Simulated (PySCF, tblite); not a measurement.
# C5H10BP: geometry, infrared bands and NMR shifts

What infrared bands and NMR shifts should C5H10BP (`[BH3-][P@H+]1C(C)=C1C=C`) show?

Computed with tblite 0.8.0 and PySCF 2.14.0, with density-fitted response routines of our own, on a single molecule in the gas phase. Atoms count from 0, in the outputs and in this text.

### 1 Starting geometry

17 atoms, charge 0, multiplicity 1; geometry from: force field or distance geometry start.

Bonds of the start (Å): B0–P1 1.88, P1–C2 1.70, C2–C3 1.48, C2–C4 1.45, C4–C5 1.46, C5–C6 1.33, C4–P1 1.69, B0–H7 1.18, B0–H8 1.19, B0–H9 1.20, P1–H10 1.40, C3–H11 1.11, C3–H12 1.12, C3–H13 1.11, C5–H14 1.08, C6–H15 1.08, C6–H16 1.08.

### 2 Optimising the geometry with GFN2-xTB

Job settings and geometry (Å):

```
{"job": {"kind": "relax", "xc": "GFN2-xTB", "basis": "xTB"}, "charge": 0, "multiplicity": 1}
B     -1.625500     0.695800    -1.526900
P     -0.531900     1.091800    -0.050300
C     -0.463700    -0.152400     1.104600
C     -1.136200    -0.834600     2.227100
C      0.673600    -0.070600     0.201400
C      1.958800    -0.618600    -0.223200
C      2.637600    -0.084700    -1.239300
H     -0.963200     0.267400    -2.408900
H     -2.169000     1.693100    -1.887300
H     -2.459300    -0.106500    -1.208000
H     -0.223900     2.377800     0.423400
H     -1.300100    -0.126100     3.066500
H     -0.497100    -1.673300     2.597400
H     -2.108700    -1.246700     1.898000
H      2.366100    -1.461300     0.311300
H      2.244700     0.764900    -1.768100
H      3.590900    -0.503900    -1.527500
```

The run is started by

```console
> OMP_NUM_THREADS=1 python probes_run.py task.json out
```

One launch serves the whole session: the jobs run in the order shown.

Output:

```text
step      E/eV     max force
  0    -528.14776    5.154
  1    -528.71684    1.919
  2    -528.82528    2.440
  3    -528.91175    0.702
  4    -528.96046    0.604
  5    -528.99859    0.604
  6    -529.01798    0.351
  7    -529.03344    0.381
  8    -529.04923    0.357
  9    -529.06262    0.257
 10    -529.07047    0.202
 11    -529.07590    0.230
 12    -529.07892    0.130
 13    -529.08070    0.101
 14    -529.08229    0.145
 15    -529.08414    0.199
 16    -529.08571    0.161
 17    -529.08664    0.082
 18    -529.08730    0.063
 19    -529.08804    0.108
 20    -529.08898    0.135
 21    -529.09008    0.110
 22    -529.09117    0.073
 23    -529.09223    0.097
 24    -529.09338    0.117
 25    -529.09454    0.115
 26    -529.09544    0.079
 27    -529.09607    0.056
 28    -529.09665    0.066
 29    -529.09735    0.078
 30    -529.09824    0.080
 31    -529.09920    0.094
 32    -529.10005    0.086
 33    -529.10076    0.076
 34    -529.10150    0.081
 35    -529.10243    0.101
 36    -529.10366    0.115
 37    -529.10503    0.099
 38    -529.10616    0.079
 39    -529.10696    0.060
 40    -529.10767    0.066
 41    -529.10855    0.086
 42    -529.10944    0.088
 43    -529.11004    0.061
 44    -529.11037    0.054
 45    -529.11062    0.045
 46    -529.11094    0.057
 47    -529.11135    0.055
 48    -529.11175    0.046
 49    -529.11210    0.044
 50    -529.11240    0.046
 51    -529.11274    0.053
 52    -529.11307    0.047
 53    -529.11332    0.043
 54    -529.11349    0.035
 55    -529.11363    0.029
 56    -529.11376    0.027
 57    -529.11386    0.024
 58    -529.11394    0.027
 59    -529.11403    0.031
 60    -529.11419    0.037
 61    -529.11443    0.044
 62    -529.11472    0.046
 63    -529.11502    0.042
 64    -529.11535    0.048
 65    -529.11583    0.057
 66    -529.11664    0.075
 67    -529.11809    0.115
 68    -529.12024    0.144
 69    -529.12279    0.171
 70    -529.10553    0.536
 71    -529.12650    0.100
 72    -529.12829    0.099
 73    -529.12436    0.434
 74    -529.13304    0.086
 75    -529.13528    0.086
 76    -529.13071    0.471
 77    -529.14089    0.073
 78    -529.14286    0.085
 79    -529.14552    0.155
 80    -529.14646    0.094
 81    -529.14759    0.061
 82    -529.14892    0.087
 83    -529.15103    0.111
 84    -529.15208    0.084
 85    -529.15299    0.077
 86    -529.15380    0.090
 87    -529.15462    0.128
 88    -529.15542    0.105
 89    -529.15621    0.063
 90    -529.15680    0.060
 91    -529.15740    0.073
 92    -529.15820    0.075
 93    -529.15870    0.039
 94    -529.15869    0.081
 95    -529.15901    0.032
 96    -529.15913    0.021
 97    -529.15936    0.019
 98    -529.15955    0.031
 99    -529.15968    0.027
100    -529.15988    0.033
101    -529.16014    0.040
102    -529.16047    0.041
103    -529.16079    0.046
104    -529.16105    0.027
105    -529.16124    0.032
106    -529.16138    0.032
107    -529.16159    0.029
108    -529.16182    0.026
109    -529.16197    0.015
110    -529.16203    0.018
111    -529.16206    0.014
112    -529.16209    0.013
113    -529.16215    0.014
114    -529.16220    0.016
115    -529.16223    0.012
116    -529.16225    0.009
```

Along the way: (not every step is listed)

| step | energy from step 0 (eV) | largest force (eV/Å) |
| --- | --- | --- |
| 0 | 0.0000 | 5.1544 |
| 1 | -0.5691 | 1.9187 |
| 2 | -0.6775 | 2.4402 |
| 3 | -0.7640 | 0.7019 |
| 4 | -0.8127 | 0.6041 |
| 5 | -0.8508 | 0.6035 |
| 6 | -0.8702 | 0.3511 |
| 7 | -0.8857 | 0.3806 |
| 8 | -0.9015 | 0.3568 |
| 18 | -0.9395 | 0.0626 |
| 28 | -0.9489 | 0.0659 |
| 38 | -0.9584 | 0.0795 |
| 48 | -0.9640 | 0.0461 |
| 58 | -0.9662 | 0.0269 |
| 68 | -0.9725 | 0.1439 |
| 78 | -0.9951 | 0.0845 |
| 88 | -1.0077 | 0.1049 |
| 98 | -1.0118 | 0.0307 |
| 108 | -1.0141 | 0.0256 |
| 111 | -1.0143 | 0.0140 |
| 112 | -1.0143 | 0.0130 |
| 113 | -1.0144 | 0.0144 |
| 114 | -1.0144 | 0.0162 |
| 115 | -1.0145 | 0.0117 |
| 116 | -1.0145 | 0.0087 |

Close pairs (by a distance rule), those that changed most:

| bond | before (Å) | after (Å) | change (Å) |
| --- | --- | --- | --- |
| P1–C4 | 1.693 | 1.823 | +0.129 |
| C2–C4 | 1.455 | 1.330 | -0.124 |
| P1–C2 | 1.699 | 1.822 | +0.123 |
| B0–P1 | 1.880 | 1.948 | +0.069 |
| C4–C5 | 1.460 | 1.424 | -0.036 |
| C3–H12 | 1.118 | 1.090 | -0.028 |
| C3–H11 | 1.111 | 1.091 | -0.020 |
| C3–H13 | 1.106 | 1.090 | -0.016 |

The end geometry stands in the next job.

### 3 Harmonic vibrations with GFN2-xTB

Job settings and geometry (Å):

```
{"job": {"kind": "ir", "xc": "GFN2-xTB", "basis": "xTB"}, "charge": 0, "multiplicity": 1}
B     -1.837336     0.820877    -1.765159
P     -0.609189     1.042543    -0.268787
C     -0.368450    -0.146148     1.090524
C     -0.982616    -0.775253     2.267122
C      0.680952    -0.125640     0.273114
C      1.945561    -0.688936    -0.060610
C      2.661029    -0.268673    -1.100505
H     -1.329546     1.393671    -2.674066
H     -2.857942     1.312945    -1.405921
H     -1.871056    -0.362671    -1.885431
H     -0.199084     2.261969     0.316798
H     -1.082539    -0.046697     3.072748
H     -0.380572    -1.613491     2.616340
H     -1.983517    -1.128432     2.018432
H      2.296838    -1.489263     0.580328
H      2.297976     0.527501    -1.730987
H      3.612494    -0.702275    -1.353852
```

Output:

```text
mode    cm-1     km/mol
  1      47.9      2.36
  2      79.6      0.88
  3      91.3      0.82
  4     105.1      1.01
  5     126.8      0.39
  6     129.4      1.67
  7     231.8      1.87
  8     252.4      4.17
  9     325.4      1.24
 10     446.0      0.17
 11     460.6      2.22
 12     610.5      0.07
 13     637.2      4.15
 14     664.1      2.46
 15     680.6     23.88
 16     735.5     20.95
 17     762.5     11.02
 18     859.0     25.31
 19     881.6     12.62
 20     907.4    113.75
 21     989.7     24.05
 22    1002.8      2.64
 23    1020.9      7.72
 24    1066.3    193.36
 25    1071.4     36.45
 26    1186.0     24.51
 27    1208.6     27.13
 28    1213.7     20.56
 29    1268.9      2.55
 30    1381.3      4.89
 31    1388.8      7.16
 32    1447.7      8.02
 33    1457.5     16.46
 34    1641.4      3.90
 35    1785.4     39.08
 36    2111.8    350.85
 37    2449.1    119.50
 38    2460.8    149.55
 39    2467.9    156.52
 40    2989.9     10.03
 41    3007.6      9.14
 42    3010.3     19.57
 43    3033.0     36.04
 44    3094.8     11.91
 45    3137.8     29.32
```

Which atoms move in the most intense modes:

| cm⁻¹ | km/mol | atoms |
| --- | --- | --- |
| 907 | 113.8 | H10 67 % |
| 1066 | 193.4 | H9 30 %, H8 27 %, H7 26 %, B0 14 % |
| 1071 | 36.5 | H12 31 %, C2 20 %, C3 15 % |
| 1785 | 39.1 | C2 47 %, C4 47 % |
| 2112 | 350.9 | H10 96 % |
| 2449 | 119.5 | H9 93 % |
| 2461 | 149.6 | H8 64 %, H7 26 % |
| 2468 | 156.5 | H7 67 %, H8 28 % |

### 4 NMR shieldings: PBE0/pcSseg-1

The job, as its differences from that of step 3:

```diff
@@ -1,2 +1,2 @@
-{"job": {"kind": "ir", "xc": "GFN2-xTB", "basis": "xTB"}, "charge": 0, "multiplicity": 1}
+{"job": {"kind": "nmr", "xc": "PBE0", "basis": "pcSseg-1"}, "charge": 0, "multiplicity": 1}
 B     -1.837336     0.820877    -1.765159
```

Method: GIAO PBE0/pcSseg-1 NMR shielding, non-relativistic, gas phase.

Output:

```text
coarse grid: 14344 points
cycle   1  E = -562.0930137168  dE =  9.021e-01  |g| = 4.479e-01  |ddm| = 3.827e+00
cycle   2  E = -562.0931449696  dE = -1.313e-04  |g| = 4.502e-01  |ddm| = 1.194e+00
cycle   3  E = -562.1572643715  dE = -6.412e-02  |g| = 7.704e-02  |ddm| = 6.448e-01
cycle   4  E = -562.1583692861  dE = -1.105e-03  |g| = 4.708e-02  |ddm| = 1.489e-01
cycle   5  E = -562.1589520796  dE = -5.828e-04  |g| = 1.067e-02  |ddm| = 5.788e-02
cycle   6  E = -562.1589831464  dE = -3.107e-05  |g| = 2.443e-03  |ddm| = 1.688e-02
cycle   7  E = -562.1589844817  dE = -1.335e-06  |g| = 9.822e-04  |ddm| = 3.362e-03
final grid: 132896 points
cycle   8  E = -562.2011350591  dE = -3.186e-05  |g| = 8.330e-03  |ddm| = 3.219e-02
cycle   9  E = -562.2011225317  dE =  1.253e-05  |g| = 1.070e-02  |ddm| = 2.039e-02
cycle  10  E = -562.2011535526  dE = -3.102e-05  |g| = 2.040e-03  |ddm| = 1.351e-02
cycle  11  E = -562.2011546731  dE = -1.121e-06  |g| = 2.828e-04  |ddm| = 2.235e-03
cycle  12  E = -562.2011546940  dE = -2.088e-08  |g| = 8.473e-05  |ddm| = 4.385e-04
cycle  13  E = -562.2011546960  dE = -2.048e-09  |g| = 2.303e-05  |ddm| = 1.303e-04
cycle  14  E = -562.2011546962  dE = -1.476e-10  |g| = 6.496e-06  |ddm| = 3.618e-05
converged SCF energy = -562.2011546962

GIAO shielding tensors (ppm)
atom      isotropic    diamagn.    paramagn.     s11        s22        s33       span
  0 B      146.475     190.730     -44.255    129.099    144.290    166.036     36.938
  1 P      518.586     968.453    -449.866    291.264    369.061    895.434    604.170
  2 C       50.472     267.851    -217.379    -67.352     52.806    165.963    233.315
  3 C      171.336     249.012     -77.676    153.150    175.042    185.815     32.665
  4 C       55.403     264.709    -209.307    -70.034     84.260    151.983    222.017
  5 C       58.678     255.561    -196.883    -59.522     65.976    169.581    229.103
  6 C       48.524     255.808    -207.284    -61.459     45.095    161.935    223.395
  7 H       30.284      29.601       0.683     26.750     29.410     34.694      7.944
  8 H       30.295      29.426       0.869     26.885     29.286     34.714      7.829
  9 H       31.394      30.192       1.201     27.826     29.551     36.805      8.979
 10 H       27.880      30.909      -3.029     20.442     24.255     38.944     18.502
 11 H       29.313      28.261       1.052     25.143     26.844     35.952     10.809
 12 H       28.880      29.424      -0.544     23.542     27.977     35.121     11.578
 13 H       29.013      29.275      -0.262     24.401     27.584     35.053     10.652
 14 H       24.538      31.240      -6.702     21.711     23.807     28.095      6.384
 15 H       25.505      32.840      -7.335     22.319     24.302     29.896      7.577
 16 H       25.410      28.456      -3.046     23.222     24.782     28.227      5.005
```

It took 24 s on 1 thread of Arm Neoverse V1, shared host; peak memory 0.74 GiB.

Shifts follow as δ = σ(reference) − σ, with reference shieldings (ppm) from runs at the same level and on the same kind of geometry: 1H TMS 31.72, 13C TMS 186.9, 31P H3PO4 318.4, 11B BF3·OEt2 100.1. The references are single molecules in the gas phase, so shifts against H2O, NH3, PH3, H3PO4 or CFCl3 are not on the usual liquid scales and can be off by tens of ppm. Atoms listed in one row are averaged.

| atoms | environment | σ (ppm) | δ (ppm) | δ scaled to CDCl3 |
| --- | --- | --- | --- | --- |
| C6 | terminal =CH2 carbon | 48.5 | 138.4 | 133.2 |
| C2 | fully substituted alkene carbon | 50.5 | 136.5 | 131.3 |
| C4 | fully substituted alkene carbon | 55.4 | 131.5 | 126.5 |
| C5 | alkene CH | 58.7 | 128.2 | 123.3 |
| C3 | allylic methyl carbon | 171.3 | 15.6 | 13.3 |
| H14 | hydrogen on an alkene CH | 24.54 | 7.18 | 6.87 |
| H16 | hydrogen on a terminal =CH2 carbon | 25.41 | 6.31 | 6.05 |
| H15 | hydrogen on a terminal =CH2 carbon | 25.51 | 6.21 | 5.96 |
| H10 | hydrogen on a phosphorus bonded to 2 C, B, in a 3-membered ring | 27.88 | 3.84 | – |
| H11, H12, H13 | hydrogen on an allylic methyl carbon | 29.07 | 2.65 | 2.60 |
| H7, H8, H9 | hydrogen on a boron bonded to P | 30.66 | 1.06 | – |
| B0 | boron bonded to P, 3 H | 146.5 | -46.4 | – |
| P1 | phosphorus bonded to 2 C, B, H, in a 3-membered ring | 518.6 | -200.2 | – |

The scaled column applies a straight-line fit of computed shieldings to shifts measured in CDCl3 (root-mean-square error 0.16 ppm for H, 1.9 ppm for C).

The run also stored atomic charges by several schemes (e):

| atoms | Mulliken | IAO | Hirshfeld | ESP fit |
| --- | --- | --- | --- | --- |
| B0 | -0.21 | -0.65 | -0.15 | -0.17 |
| P1 | 0.35 | 0.78 | 0.30 | 0.35 |
| C2 | -0.33 | -0.13 | -0.01 | 0.06 |
| C3 | -0.16 | -0.43 | -0.10 | -0.48 |
| C4 | -0.18 | -0.15 | -0.03 | -0.05 |
| C5 | -0.18 | -0.15 | -0.04 | -0.15 |
| C6 | -0.12 | -0.27 | -0.07 | -0.39 |

Mayer bond orders: B0–P1 0.77, P1–C2 0.92, C2–C3 1.12, C2–C4 1.52, C4–C5 1.09, C5–C6 1.90, C4–P1 0.89.

Ring of atoms P1, C2, C4: NICS(0) -25.5, NICS(1) -9.0, NICS(1)zz -15.9 ppm (means of both faces).

In rings of three or four atoms NICS is ruled by the nearby σ bonds, so it says little on aromaticity.

### 5 Summary of results

```
                                                              quantity                                   value
                             strongest single infrared mode (GFN2-xTB)                   2112 cm⁻¹, 351 km/mol
                                          zero-point energy (GFN2-xTB)                           80.0 kcal/mol
                                13C shifts against TMS (PBE0/pcSseg-1)    138.4, 136.5, 131.5, 128.2, 15.6 ppm
1H shifts against TMS (PBE0/pcSseg-1, means over atoms taken as alike)  7.18, 6.31, 6.21, 3.84, 2.65, 1.06 ppm
                           11B shifts against BF3·OEt2 (PBE0/pcSseg-1)                               -46.4 ppm
                              31P shifts against H3PO4 (PBE0/pcSseg-1)                              -200.2 ppm
```

What this shows: Over 116 steps the energy fell by 1.014 eV; of the close pairs, P1–C4 changed most, 1.693 to 1.823 Å. No mode is imaginary among the 45: a minimum at this level. The strongest single mode, at 2112 cm⁻¹, moves mainly H10. GFN2-xTB is a fitted tight-binding method: band positions and strengths are rough. Its intensities can rank the bands wrongly. The most deshielded carbon is C6 (terminal =CH2 carbon), at 138.4 ppm: as expected for a trigonal carbon in a double bond. The most deshielded hydrogen is H14 (hydrogen on an alkene CH), at 7.18 ppm: attached to an sp2 carbon and in the plane of the double bond. At PBE0/pcSseg-1: The widest tensor belongs to P1: span 604 ppm, with a paramagnetic part of -450 ppm.
